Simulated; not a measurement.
# HfTeSe4: the cost of one run

Method: DFT PBE, scalar-relativistic, plane waves, PAW.

### 1 The starting structure

Symmetry: P6/mmm, No. 191, hexagonal system. The conventional cell has a = 5.036 Å, b = 5.036 Å, c = 6.373 Å, α = 90.00°, β = 90.00°, γ = 120.00°. Hf (site symmetry 6/mmm) is surrounded by 12 Se at 3.15 Å and 2 Te at 3.19 Å. Te (site symmetry 6/mmm) is surrounded by 2 Hf at 3.19 Å. Se (site symmetry 3m) has 4 Se at 2.40 to 2.91 Å and 3 Hf at 3.15 Å in its first shell of neighbours.

Structure file:

```cif
data_structure
_symmetry_space_group_name_H-M 'P6/mmm'
_symmetry_Int_Tables_number 191
_cell_length_a 5.0362
_cell_length_b 5.0362
_cell_length_c 6.3735
_cell_angle_alpha 90.000
_cell_angle_beta 90.000
_cell_angle_gamma 120.000
_cell_volume 140.00
loop_
_atom_site_label
_atom_site_type_symbol
_atom_site_symmetry_multiplicity
_atom_site_Wyckoff_symbol
_atom_site_fract_x
_atom_site_fract_y
_atom_site_fract_z
_atom_site_occupancy
Hf1 Hf 1 b 0.00000 0.00000 0.50000 1
Te1 Te 1 a 0.00000 0.00000 0.00000 1
Se1 Se 4 h 0.33333 0.66667 0.68806 1
```

The cell was relaxed beforehand at this level, from a database cell with other species swapped in; it needn't be the stable form of this composition. At a tolerance of 0.05 Å it has space group P6/mmm (No. 191); it has 23.33 Å³/atom, an uncorrected energy of +0.00 eV/atom over the elements.

### 2 Static run: bands, density of states and charges

input.yaml reads:

```yaml
crystal:
  lattice:
    - [5.0362461633, 0.0, 0.0]
    - [-2.5181230817, 4.3615171172, 0.0]
    - [0.0, 0.0, 6.3734693584]
  atoms:
    - { symbol: Hf, position: [0.0, 0.0, 0.5] }
    - { symbol: Te, position: [0.0, 0.0, 0.0] }
    - { symbol: Se, position: [0.3333333333, 0.6666666667, 0.6880580982] }
    - { symbol: Se, position: [0.3333333333, 0.6666666667, 0.3119419018] }
    - { symbol: Se, position: [0.6666666667, 0.3333333333, 0.6880580982] }
    - { symbol: Se, position: [0.6666666667, 0.3333333333, 0.3119419018] }
basis:
  ecutwfc: 420
kpoints:
  mp_grid: { grid: [12, 12, 6] }
  band_path:
    path:
      - [[0.0, 0.0, 0.0], [0.5, 0.0, 0.0], [0.33333333, 0.33333333, 0.0], [0.0, 0.0, 0.0], [0.0, 0.0, 0.5], [0.5, 0.0, 0.5], [0.33333333, 0.33333333, 0.5], [0.0, 0.0, 0.5]]
      - [[0.5, 0.0, 0.5], [0.5, 0.0, 0.0]]
      - [[0.33333333, 0.33333333, 0.5], [0.33333333, 0.33333333, 0.0]]
    npoints: 14
hamiltonian:
  xc: pbe
scf:
  occupations: { method: gaussian, width: 0.1 }
  n_extra_bands: 15
output:
  forces: true
  stress: true
  eigenvalues: true
  populations: true
  dos: { projected: true, de: 0.02, nscf_kmesh: { grid: [15, 15, 8] } }
  bader: true
  write_density: true
  write_potential: true
  elf: true
  volumetric_format: npy
```

Command:

```
$ dft run input.yaml --threads 1 --pin off --max-ram 2560MiB --backend cpu --events-out ev --progress --plain --runs-dir out
```

What time and memory should one allow on 1 thread of Intel Xeon 6975P-C (Granite Rapids), shared host?

About 84 s, with a peak of 1.1 GiB.
